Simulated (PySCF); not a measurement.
# C5H11AsO: runs on many settings, part 3 of 3

PySCF 2.14.0. Atoms count from 0.

### Step 5. Nuclear shieldings: HCTH407/6-311G**

What the job is given:

```
{"job": {"kind": "nmr", "xc": "HCTH407", "basis": "6-311G**", "pop": true}, "charge": 0, "multiplicity": 1}
O     -1.510712     0.004962     1.148786
C     -1.346763     0.118978    -0.252577
C     -0.513712    -1.042457    -0.812935
C      0.807136    -1.248154    -0.071490
C      1.714587    -0.025765    -0.141528
As     0.843254     1.495194     0.797669
C     -0.676540     1.466497    -0.467502
H     -1.926487    -0.839233     1.353198
H     -2.338198     0.099902    -0.741201
H     -1.104230    -1.962504    -0.746202
H     -0.321900    -0.848056    -1.870559
H      1.312380    -2.119504    -0.500418
H      0.595598    -1.474930     0.978237
H      1.902053     0.241640    -1.185329
H      2.677094    -0.258570     0.322943
H      1.615576     2.559544     0.032222
H     -0.351718     1.575152    -1.503692
H     -1.386178     2.263624    -0.237918
```

Method: GIAO HCTH407/6-311G** NMR shielding, non-relativistic, gas phase.

Log:

```text
coarse grid: 65608 points
cycle   1  E = -2509.2797015246  dE = -1.765e+00  |g| = 1.878e+00  |ddm| = 3.352e+00
cycle   2  E = -2508.7443913895  dE =  5.353e-01  |g| = 1.893e+00  |ddm| = 2.932e+00
cycle   3  E = -2509.2910475694  dE = -5.467e-01  |g| = 9.479e-01  |ddm| = 2.913e+00
cycle   4  E = -2509.4713658929  dE = -1.803e-01  |g| = 1.566e-01  |ddm| = 8.193e-01
cycle   5  E = -2509.4738597718  dE = -2.494e-03  |g| = 7.505e-02  |ddm| = 1.602e-01
cycle   6  E = -2509.4748315572  dE = -9.718e-04  |g| = 2.005e-02  |ddm| = 8.403e-02
cycle   7  E = -2509.4749337719  dE = -1.022e-04  |g| = 6.700e-03  |ddm| = 2.719e-02
cycle   8  E = -2509.4749452749  dE = -1.150e-05  |g| = 1.920e-03  |ddm| = 6.845e-03
cycle   9  E = -2509.4749460714  dE = -7.965e-07  |g| = 3.058e-04  |ddm| = 1.932e-03
final grid: 139416 points
cycle  10  E = -2509.4747753509  dE = -8.561e-07  |g| = 6.274e-04  |ddm| = 9.849e-03
cycle  11  E = -2509.4747751306  dE =  2.203e-07  |g| = 1.092e-03  |ddm| = 1.651e-03
cycle  12  E = -2509.4747754552  dE = -3.246e-07  |g| = 1.151e-04  |ddm| = 1.033e-03
cycle  13  E = -2509.4747754576  dE = -2.432e-09  |g| = 3.671e-05  |ddm| = 1.160e-04
cycle  14  E = -2509.4747754579  dE = -2.369e-10  |g| = 1.116e-05  |ddm| = 3.264e-05
converged SCF energy = -2509.4747754579

GIAO shielding tensors (ppm)
atom      isotropic    diamagn.    paramagn.     s11        s22        s33       span
  0 O      260.207     383.673    -123.465    217.705    238.866    324.051    106.345
  1 C      115.002     242.866    -127.864     94.350    103.957    146.700     52.350
  2 C      144.443     244.221     -99.778    135.205    142.258    155.866     20.660
  3 C      160.588     242.906     -82.318    150.324    156.932    174.507     24.183
  4 C      159.883     243.234     -83.352    154.036    159.028    166.585     12.549
  5 As    1515.964    2874.477   -1358.513   1458.598   1501.580   1587.713    129.115
  6 C      153.408     243.995     -90.587    139.683    155.928    164.613     24.930
  7 H       31.905      31.876       0.030     23.826     27.997     43.894     20.067
  8 H       27.136      29.579      -2.443     23.778     25.010     32.619      8.841
  9 H       30.335      31.004      -0.669     26.024     28.506     36.474     10.450
 10 H       30.304      31.111      -0.807     27.644     27.952     35.316      7.672
 11 H       30.085      29.501       0.584     24.337     28.354     37.564     13.226
 12 H       29.532      30.295      -0.764     26.667     28.065     33.864      7.197
 13 H       29.842      30.295      -0.453     24.881     28.788     35.858     10.977
 14 H       30.237      29.049       1.188     25.182     28.129     37.400     12.218
 15 H       28.352      28.891      -0.539     22.321     23.540     39.197     16.876
 16 H       29.747      30.491      -0.744     25.819     27.696     35.727      9.907
 17 H       29.750      29.193       0.556     25.463     27.181     36.605     11.143
```

It took 60 s on 1 thread of Intel Xeon Platinum 8375C at 2.90GHz, shared host; peak memory 0.82 GiB.

Key values: δ C1 72.2, C2 42.8, C6 33.8, C4 27.4, H8 4.92, H15 3.70 ppm.

### Step 6. TDDFT and polarisability: B97-2/def2-SVPD

Settings changed since step 5:

```diff
@@ -1,2 +1,2 @@
-{"job": {"kind": "nmr", "xc": "HCTH407", "basis": "6-311G**", "pop": true}, "charge": 0, "multiplicity": 1}
+{"job": {"kind": "uv", "xc": "B97-2", "basis": "def2-SVPD", "nstates": 25, "ntriplets": 0, "tda": true, "scf": {"level_shift": 0.1}, "grid": 4}, "charge": 0, "multiplicity": 1}
 O     -1.510712     0.004962     1.148786
```

With the program's defaults for keys left out, this is: TDA B97-2/def2-SVPD, vertical, gas phase, core orbitals frozen in the response.

Log:

```text
final grid: 374280 points
cycle   1  E = -2508.1995603483  dE = -4.665e-02  |g| = 6.292e-01  |ddm| = 6.158e+00
cycle   2  E = -2508.1626452439  dE =  3.692e-02  |g| = 7.967e-01  |ddm| = 1.629e+00
cycle   3  E = -2508.2817993404  dE = -1.192e-01  |g| = 7.537e-02  |ddm| = 7.988e-01
cycle   4  E = -2508.2831201516  dE = -1.321e-03  |g| = 2.594e-02  |ddm| = 1.479e-01
cycle   5  E = -2508.2832770670  dE = -1.569e-04  |g| = 6.175e-03  |ddm| = 5.115e-02
cycle   6  E = -2508.2832856437  dE = -8.577e-06  |g| = 1.904e-03  |ddm| = 1.754e-02
cycle   7  E = -2508.2832863811  dE = -7.375e-07  |g| = 5.703e-04  |ddm| = 4.422e-03
cycle   8  E = -2508.2832864479  dE = -6.678e-08  |g| = 1.121e-04  |ddm| = 1.615e-03
cycle   9  E = -2508.2832864519  dE = -3.956e-09  |g| = 2.364e-05  |ddm| = 4.429e-04
cycle  10  E = -2508.2832864521  dE = -2.228e-10  |g| = 7.844e-06  |ddm| = 1.360e-04
level shift removed, Fock matrix diagonalised once more
converged SCF energy = -2508.2832864521

Static polarisability (au): isotropic 91.999, principal 82.056 93.331 100.610

Singlet excitations
state   eV       nm        f      main configurations
  1   5.7930    214.0   0.01907   H->L 0.97
  2   6.2522    198.3   0.07587   H->L+1 0.95
  3   6.5859    188.3   0.03367   H->L+2 0.93
  4   6.7690    183.2   0.01208   H-1->L 0.75, H->L+5 0.08
  5   6.8653    180.6   0.10507   H->L+5 0.46, H->L+3 0.33, H-1->L 0.15
  6   7.0292    176.4   0.02933   H->L+3 0.45, H->L+5 0.38, H->L+4 0.11
  7   7.0771    175.2   0.02562   H->L+4 0.81, H->L+3 0.12
  8   7.4142    167.2   0.03366   H-1->L+1 0.75
  9   7.4460    166.5   0.00484   H-1->L+2 0.28, H-2->L 0.25, H-3->L 0.15
 10   7.4784    165.8   0.00401   H->L+6 0.82
 11   7.6654    161.7   0.02612   H-2->L 0.56, H-3->L 0.17, H-1->L+2 0.14
 12   7.7743    159.5   0.01605   H-3->L 0.44, H-1->L+2 0.41
 13   7.8673    157.6   0.03080   H->L+7 0.80
 14   7.9416    156.1   0.00202   H-2->L+1 0.57, H->L+8 0.15
 15   8.0490    154.0   0.03344   H-1->L+3 0.68, H->L+8 0.09, H-1->L+4 0.09
 16   8.1052    153.0   0.02348   H->L+8 0.37, H-1->L+4 0.22, H-1->L+3 0.20
 17   8.1219    152.7   0.01364   H-1->L+4 0.51, H->L+8 0.22, H-2->L+1 0.10
 18   8.2016    151.2   0.10038   H-3->L+1 0.52, H->L+9 0.18
 19   8.2352    150.6   0.00500   H->L+9 0.77, H-3->L+1 0.12
 20   8.3083    149.2   0.03518   H-1->L+5 0.74
 21   8.3819    147.9   0.02692   H-2->L+2 0.59, H-3->L+2 0.14, H-4->L 0.13
 22   8.4676    146.4   0.01058   H-4->L 0.75, H-3->L+2 0.09
 23   8.5019    145.8   0.02177   H->L+10 0.56, H-1->L+6 0.34
 24   8.5310    145.3   0.00964   H-3->L+2 0.33, H-2->L+2 0.24, H-1->L+6 0.13
 25   8.5746    144.6   0.03115   H-1->L+6 0.42, H-3->L+2 0.32, H->L+10 0.15
```

Wall time 83 s (1 thread of Intel Xeon Platinum 8375C at 2.90GHz, shared host); peak memory 0.97 GiB.

Frontier orbitals and where they lie:

```
orbital     eV                        atoms
 HOMO−3  -8.33   O0 29 %, As5 17 %, C4 13 %
 HOMO−2  -8.22  C6 18 %, As5 18 %, H15 12 %
 HOMO−1  -7.50    O0 22 %, C4 12 %, C1 12 %
   HOMO  -6.31    As5 58 %, C4 11 %, C6 9 %
   LUMO   0.26   O0 17 %, H7 11 %, As5 10 %
 LUMO+1   0.75   As5 35 %, C6 13 %, C4 10 %
 LUMO+2   1.07  O0 16 %, H13 10 %, As5 10 %
```

With each of the 25 states as a Gaussian band of 0.4 eV half-width at 1/e, the curve within the window shown has maxima at 181 nm (ε 7,900), 151 nm (ε 12,000) L/(mol cm). Beyond the last state computed it falls off for lack of states. The curve at chosen wavelengths:

(nm, ε (L/mol/cm)): (140, 2175), (144, 6157), (148, 10359), (152, 11630), (156, 9702), (160, 7033), (164, 5382), (168, 5074), (172, 5910), (176, 7189), (180, 7893), (184, 7576), (188, 6655), (191, 5940), (195, 5144), (199, 4425), (203, 3655), (207, 2856), (211, 2128), (215, 1535), (219, 1076), (223, 727), (227, 468), (231, 283), (235, 160), (239, 85)

Ground-state properties from the same run:

```
           property  computed
  dipole moment (D)      2.61
polarisability (Å³)     13.63
 HOMO–LUMO gap (eV)      6.57
      −ε(HOMO) (eV)      6.31
```

### Step 7. Run by run: NMR shifts

Shifts (ppm) of some atoms, chosen among heavy atoms and hydrogens apart, with basis size and wall time:

```
             run    C1    C2    C6    C4   H13   H16    O0  functions   time
        HF/3-21G  53.1  31.2  21.9  13.7  1.48  1.46  23.1         98  4.5 s
      PBE0/3-21G  59.6  34.8  26.4  18.4  1.77  1.86  38.5         98   11 s
HCTH407/6-311G**  72.2  42.8  33.8  27.4  2.21  2.30  81.6        218   60 s
```

### Step 8. Results

The summary covers parts 1 to 3.

| quantity | value |
| --- | --- |
| ¹³C shifts against TMS (HF/3-21G) | 53.1, 31.2, 21.9, 17.4, 13.7 ppm |
| ¹H shifts against TMS (HF/3-21G) | 4.23, 3.96, 2.19, 1.81, 1.77, 1.48, 1.46, 1.37, 1.32, 1.18, -0.05 ppm |
| ¹⁷O shifts against H2O (HF/3-21G) | 23.1 ppm |
| shieldings of As (HF/3-21G) | As5 2023.7 ppm |
| largest coupling of the table (CAM-B3LYP/pcSseg-1) | ¹J(C,H) C1–H8, 155.1 Hz |
| lowest singlet (B97-2/def2-SVPD) | 5.79 eV (214 nm), f = 0.019 |
| brightest single state of those computed | state 5, 6.87 eV, f = 0.105 |
| range of the shift of O0 | 23.1 to 81.6 ppm |

What this shows: Single values in the summary come from the first sound run of each kind (HF/3-21G; CAM-B3LYP/pcSseg-1; B97-2/def2-SVPD), which need not be the best level. At HF/3-21G: Shielding is most anisotropic at O0 (span 119 ppm, paramagnetic term -70 ppm). Of the pairs tabulated at CAM-B3LYP/pcSseg-1, C1–H8 couples most strongly (155.1 Hz; Fermi contact 153.6 Hz). Couplings across rotatable bonds belong to this one conformer; where others are populated, the observed values are averages. The first singlet state (HOMO→LUMO 0.97) lies at 5.79 eV and is weak; of the 25 states computed, the strongest absorption comes from state 5 at 6.87 eV. At B97-2/def2-SVPD, states above −ε(HOMO) (6.31 eV) lie where TDDFT describes them poorly and they hang on the basis; the brightest is among them. Among the atoms with a shift in every run: Across the 3 runs the shift of O0 moves most, between 23.1 (HF/3-21G) and 81.6 ppm (HCTH407/6-311G**). Spin-orbit coupling is left out, which matters for shieldings and couplings at and beside the heavy atoms. Couplings from bases without tight functions are rough.
